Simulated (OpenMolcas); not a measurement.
# CH6SiTe (SMILES C[SiH2][TeH]), step by step, part 2 of 2

OpenMolcas 26.06. Earlier steps stand in the parts before.

### Step 3. The excited states at CIS(30,41)/ANO-RCC-VDZ (DKH2) (run 2)

step2.inp

```
&GATEWAY
  BasisSet
  C.ANO-RCC-VDZ....
  C1 -0.793600 0.726300 -0.609100 angstrom
  End of Basis
  BasisSet
  Si.ANO-RCC-VDZ....
  Si2 0.377700 -0.686600 -0.266400 angstrom
  End of Basis
  BasisSet
  Te.ANO-RCC-VDZ....
  Te3 1.980400 -0.179800 1.584400 angstrom
  End of Basis
  BasisSet
  H.ANO-RCC-VDZ....
  H4 -1.456300 0.475200 -1.442000 angstrom
  H5 -0.240000 1.632000 -0.862400 angstrom
  H6 -1.409800 0.936300 0.267700 angstrom
  H7 1.262200 -0.952200 -1.431600 angstrom
  H8 -0.380500 -1.924300 0.053300 angstrom
  H9 0.748200 -0.073200 2.689000 angstrom
  End of Basis

&SEWARD
  Relativistic
  R02E00

&RASSCF
  FileOrb
  $CurrDir/step1.ScfOrb
  Spin
  1
  Nactel
  30 1 1
  Inactive
  24
  Ras1
  15
  Ras2
  0
  Ras3
  26
  CIRoot
  5 5 1
  OrbListing
  NoCore
  CIOnly
```

The run is started by

```bash
$ export MOLCAS_MEM=1860
$ pymolcas step2.inp > step2.log
```

Output:

```text
--- Start Module: gateway ---

                                              &GATEWAY

                       available to each process: 1.9 GB of memory, 1 thread

++    Symmetry information:
      ---------------------

                    Character Table for C1

                             E
                    a        1  x, y, xy, Rz, z, xz, Ry, yz, Rx, I
--

++    Basis set information:
      ----------------------

      Basis set label: C.ANO-RCC...3S2P.

      Electronic valence basis set:
      ------------------
      Associated Effective Charge   6.000000 au
      Associated Actual Charge      6.000000 au
      Nuclear Model: Point charge

      Shell  nPrim  nBasis  Cartesian Spherical Contaminant
         s      14       3        X
         p       9       2        X

      Basis set label: SI.ANO-RCC...4S3P.

      Electronic valence basis set:
      ------------------
      Associated Effective Charge  14.000000 au
      Associated Actual Charge     14.000000 au
      Nuclear Model: Point charge

      Shell  nPrim  nBasis  Cartesian Spherical Contaminant
         s      17       4        X
         p      12       3        X

      Basis set label: TE.ANO-RCC...6S5P2D.

      Electronic valence basis set:
      ------------------
      Associated Effective Charge  52.000000 au
      Associated Actual Charge     52.000000 au
      Nuclear Model: Point charge

      Shell  nPrim  nBasis  Cartesian Spherical Contaminant
         s      22       6        X
         p      19       5        X
         d      13       2                 X

      Basis set label: H.ANO-RCC...2S.

      Electronic valence basis set:
      ------------------
      Associated Effective Charge   1.000000 au
      Associated Actual Charge      1.000000 au
      Nuclear Model: Point charge

      Shell  nPrim  nBasis  Cartesian Spherical Contaminant
         s       8       2        X
--

++    Molecular structure info:
      -------------------------

                    ************************************************
                    **** Cartesian Coordinates / bohr, angstrom ****
                    ************************************************

     Center  Label                x              y              z                     x              y              z
        1      C1              -1.499687       1.372508      -1.151032             -0.793600       0.726300      -0.609100
        2      SI2              0.713750      -1.297486      -0.503423              0.377700      -0.686600      -0.266400
        3      TE3              3.742414      -0.339773       2.994082              1.980400      -0.179800       1.584400
[... 5 lines of this table left out ...]
        9      H9               1.413893      -0.138328       5.081474              0.748200      -0.073200       2.689000

                    ***************************************
                    *    InterNuclear Distances / bohr    *
                    ***************************************

               1 C1            2 SI2           3 TE3           4 H4            5 H5            6 H6
    1 C1       0.000000
    2 SI2      3.528111        0.000000
    3 TE3      6.898804        4.724676        0.000000
    4 H4       2.066591        4.665508        8.741700        0.000000
[... 4 lines of this table left out ...]
    9 H9       7.043841        5.746731        3.133655        8.908956        7.675333        6.419160

               7 H7            8 H8            9 H9
    7 H7       0.000000
    8 H8       4.570001        0.000000
    9 H9       8.021032        6.449325        0.000000

                    *******************************************
                    *    InterNuclear Distances / angstrom    *
                    *******************************************

               1 C1            2 SI2           3 TE3           4 H4            5 H5            6 H6
    1 C1       0.000000
    2 SI2      1.866996        0.000000
    3 TE3      3.650690        2.500191        0.000000
    4 H4       1.093593        2.468880        4.625908        0.000000
[... 4 lines of this table left out ...]
    9 H9       3.727440        3.041039        1.658259        4.714417        4.061612        3.396873

               7 H7            8 H8            9 H9
    7 H7       0.000000
    8 H8       2.418340        0.000000
    9 H9       4.244547        3.412836        0.000000

                    **************************************
                    *    Valence Bond Angles / degree    *
                    **************************************
                          Atom centers                 Phi
                      4 H4       1 C1       5 H5       108.73
                      4 H4       1 C1       6 H6       108.28
                      5 H5       1 C1       6 H6       108.24
                      7 H7       2 SI2      8 H8       108.86
--

            Nuclear Potential Energy            313.15626521 au

--- Stop Module: gateway /rc=_RC_ALL_IS_WELL_ ---

--- Start Module: seward ---

                                              &SEWARD

                       available to each process: 1.9 GB of memory, 1 thread

[... 51 lines left out ...]
      Nuclear repulsion energy =  313.15626521
[... 40 lines left out ...]
      weights                                0.200 0.200 0.200 0.200 0.200
[... 39 lines left out ...]
      Note: transformation to natural orbitals
[... 2 lines left out ...]
      printout of CI-coefficients larger than  0.05 for root  1
      energy=   -7120.092332
      conf/sym  11111111111111111111111111111111111111111     Coeff  Weight
[... 2 lines left out ...]
      printout of CI-coefficients larger than  0.05 for root  2
      energy=   -7119.908434
      conf/sym  11111111111111111111111111111111111111111     Coeff  Weight
[... 8 lines left out ...]
      printout of CI-coefficients larger than  0.05 for root  3
      energy=   -7119.878204
      conf/sym  11111111111111111111111111111111111111111     Coeff  Weight
[... 8 lines left out ...]
      printout of CI-coefficients larger than  0.05 for root  4
      energy=   -7119.822077
      conf/sym  11111111111111111111111111111111111111111     Coeff  Weight
[... 6 lines left out ...]
      printout of CI-coefficients larger than  0.05 for root  5
      energy=   -7119.811714
      conf/sym  11111111111111111111111111111111111111111     Coeff  Weight
[... 6 lines left out ...]
      Natural orbitals and occupation numbers for root  1
[... 6 lines left out ...]
      Natural orbitals and occupation numbers for root  2
[... 6 lines left out ...]
      Natural orbitals and occupation numbers for root  3
[... 6 lines left out ...]
      Natural orbitals and occupation numbers for root  4
[... 6 lines left out ...]
      Natural orbitals and occupation numbers for root  5
[... 7 lines left out ...]
      *                                                    Final results                                                     *
[... 2 lines left out ...]
++    Final optimization conditions:
[... 3 lines left out ...]
      RASSCF energy for state  5                  -7119.81171445
[... 9 lines left out ...]
      Final state energy(ies):
[... 2 lines left out ...]
::    RASSCF root number  1 Total energy:  -7120.09233182
::    RASSCF root number  2 Total energy:  -7119.90843369
::    RASSCF root number  3 Total energy:  -7119.87820385
::    RASSCF root number  4 Total energy:  -7119.82207654
::    RASSCF root number  5 Total energy:  -7119.81171445
[... 58 lines left out ...]
      Von Neumann Entropy (Root   1) = -0.00000
[... 30 lines left out ...]
      Dipole Moment (debye):
[... 72 lines left out ...]
      Von Neumann Entropy (Root   2) =  1.00531
[... 30 lines left out ...]
      Dipole Moment (debye):
[... 72 lines left out ...]
      Von Neumann Entropy (Root   3) =  1.01197
[... 30 lines left out ...]
      Dipole Moment (debye):
[... 72 lines left out ...]
      Von Neumann Entropy (Root   4) =  1.23603
[... 30 lines left out ...]
      Dipole Moment (debye):
[... 71 lines left out ...]
--

      Von Neumann Entropy (Root   5) =  1.43462

      Mulliken population analysis for root number:  5
      -----------------------------------------------

++    Molecular charges:
      ------------------

      Mulliken charges per centre and basis function type
      ---------------------------------------------------

                C1      SI2     TE3     H4      H5      H6      H7      H8      H9
      1s       1.9993  2.0000  2.0000  0.8828  0.8822  0.8726  1.2862  1.2080  1.1316
      2s       1.3332  1.9967  2.0000  0.1196  0.1449  0.1221  0.1112  0.0597 -0.0304
      2px      1.1516  2.0000  2.0000  0.0000  0.0000  0.0000  0.0000  0.0000  0.0000
[... 30 lines of this table left out ...]
      N-E     -0.5034  0.5745  0.7193 -0.0024 -0.0271  0.0053 -0.3973 -0.2677 -0.1012

      Total electronic charge=   78.000000

      Total            charge=   -0.000000
--

      Expectation values of various properties for root number:  5
      -----------------------------------------------------------

++    Molecular properties:
      ---------------------

      Charge (e):
                      =   -0.0000
      Dipole Moment (debye):
      Origin of the operator (angstrom)=    1.4598   -0.1919    1.0818
                   X=  6.4399E+00               Y= -7.2576E-01               Z=  6.8251E+00           Total=  9.4117E+00
      Quadrupole Moment (debye*angstrom):
      Origin of the operator (angstrom)=    1.4598   -0.1919    1.0818
                  XX= -7.0492E+01              XY=  1.9894E+00              XZ= -7.0730E+00              YY= -6.1153E+01
                  YZ=  1.9829E+00              ZZ= -7.1221E+01
      In traceless form (debye*angstrom)
                  XX= -4.3053E+00              XY=  2.9840E+00              XZ= -1.0609E+01              YY=  9.7041E+00
                  YZ=  2.9743E+00              ZZ= -5.3988E+00
--

      LoProp population analysis for root number:  5
      -----------------------------------------------

++    LoProp analysis:
      ----------------

++    Static properties:
      ------------------

      LoProp Charges per center

                   C1       SI2      TE3      H4       H5       H6       H7       H8       H9
      Nuclear      6.0000  14.0000  52.0000   1.0000   1.0000   1.0000   1.0000   1.0000   1.0000
      Electronic  -6.6085 -13.7503 -51.2832  -0.9744  -0.9811  -0.9594  -1.2219  -1.1329  -1.0883

      Total       -0.6085   0.2497   0.7168   0.0256   0.0189   0.0406  -0.2219  -0.1329  -0.0883
--

      Natural Bond Order analysis for root number:  5

++    Natural Bond Order analysis
      ---------------------------
      Based on LoProp computed density
      -------------------------------------------------------------------------------------
      Atom A       Atom B       Bond Order
      -------------------------------------------------------------------------------------
      NBO located      0.986 non-bonded electrons on atom C1
      NBO located      0.992 non-bonded electrons on atom SI2
      NBO located      1.000 non-bonded electrons on atom SI2
      NBO located      0.996 non-bonded electrons on atom SI2
      NBO located      0.999 non-bonded electrons on atom SI2
      NBO located      0.998 non-bonded electrons on atom SI2
      NBO located      1.017 non-bonded electrons on atom TE3
      NBO located      0.994 non-bonded electrons on atom TE3
      NBO located      0.998 non-bonded electrons on atom TE3
      NBO located      0.999 non-bonded electrons on atom TE3
      NBO located      0.999 non-bonded electrons on atom TE3
      NBO located      0.999 non-bonded electrons on atom TE3
      NBO located      1.000 non-bonded electrons on atom TE3
      NBO located      1.000 non-bonded electrons on atom TE3
      NBO located      1.000 non-bonded electrons on atom TE3
      NBO located      1.000 non-bonded electrons on atom TE3
      NBO located      1.000 non-bonded electrons on atom TE3
      NBO located      1.000 non-bonded electrons on atom TE3
      NBO located      1.000 non-bonded electrons on atom TE3
      NBO located      1.000 non-bonded electrons on atom TE3
      NBO located      1.000 non-bonded electrons on atom TE3
      NBO located      1.000 non-bonded electrons on atom TE3
      NBO located      1.000 non-bonded electrons on atom TE3
      NBO located      1.000 non-bonded electrons on atom TE3
      NBO located      1.000 non-bonded electrons on atom TE3
      NBO located      1.000 non-bonded electrons on atom TE3
      NBO located      1.000 non-bonded electrons on atom TE3
      NBO located      1.000 non-bonded electrons on atom TE3
      NBO located      1.000 non-bonded electrons on atom TE3
      NBO located      1.000 non-bonded electrons on atom TE3
      The remaining    9.298 electrons are to be considered as diffuse
--

--

      Average orbitals are written to the RASORB file
      Natural orbitals for root   1 are written to the RASORB.1 file
      Natural orbitals for root   2 are written to the RASORB.2 file
      Natural orbitals for root   3 are written to the RASORB.3 file
      Natural orbitals for root   4 are written to the RASORB.4 file
      Natural orbitals for root   5 are written to the RASORB.5 file
      Spin density orbitals for root   1 are written to the SPDORB.1 file
      Spin density orbitals for root   2 are written to the SPDORB.2 file
      Spin density orbitals for root   3 are written to the SPDORB.3 file
      Spin density orbitals for root   4 are written to the SPDORB.4 file
      Spin density orbitals for root   5 are written to the SPDORB.5 file

--- Stop Module: rasscf /rc=_RC_ALL_IS_WELL_ ---
           step2.RasOrb step2.RasOrb.1 step2.RasOrb.2 step2.RasOrb.3 step2.RasOrb.4 step2.RasOrb.5 step2.rasscf.h5 step2.SpdOrb.1 step2.SpdOrb.2 step2.SpdOrb.3 step2.SpdOrb.4
           step2.SpdOrb.5 xmldump
--- Module rasscf spent 7 seconds ---

.##################.
.# Happy landing! #.
.##################.

    Timing: Wall=13.03 User=11.12 System=1.40
```

Run time: 14 s. Hardware: 1 thread of Arm Neoverse V2, shared host; peak memory 0.44 GiB.

The roots found:

| excited state | energy (eV) |
| --- | --- |
| 1 | 5.004 |
| 2 | 5.827 |
| 3 | 7.354 |
| 4 | 7.636 |

### Step 4. Outcome

This closing draws on all 2 parts.

```
                                                                        quantity           value
                                             run 1, HF/ANO-RCC-VDZ: total energy  -7120.09233 Eh
                                            run 1, HF/ANO-RCC-VDZ: dipole moment          2.07 D
                                              run 1, HF/ANO-RCC-VDZ: HOMO energy        -8.81 eV
                                              run 1, HF/ANO-RCC-VDZ: LUMO energy         1.99 eV
                                            run 1, HF/ANO-RCC-VDZ: HOMO–LUMO gap        10.80 eV
                run 2, CIS(30,41)/ANO-RCC-VDZ: ground-state or mean-field energy  -7120.09233 Eh
                       run 2, CIS(30,41)/ANO-RCC-VDZ: dipole moment (CI density)          2.07 D
run 2, CIS(30,41)/ANO-RCC-VDZ: lowest excitation energy within this active space         5.00 eV
```

Mulliken charges (run 2, CIS(30,41)/ANO-RCC-VDZ) run from -0.71 on C1 to +0.81 on Si2; they depend strongly on the basis.
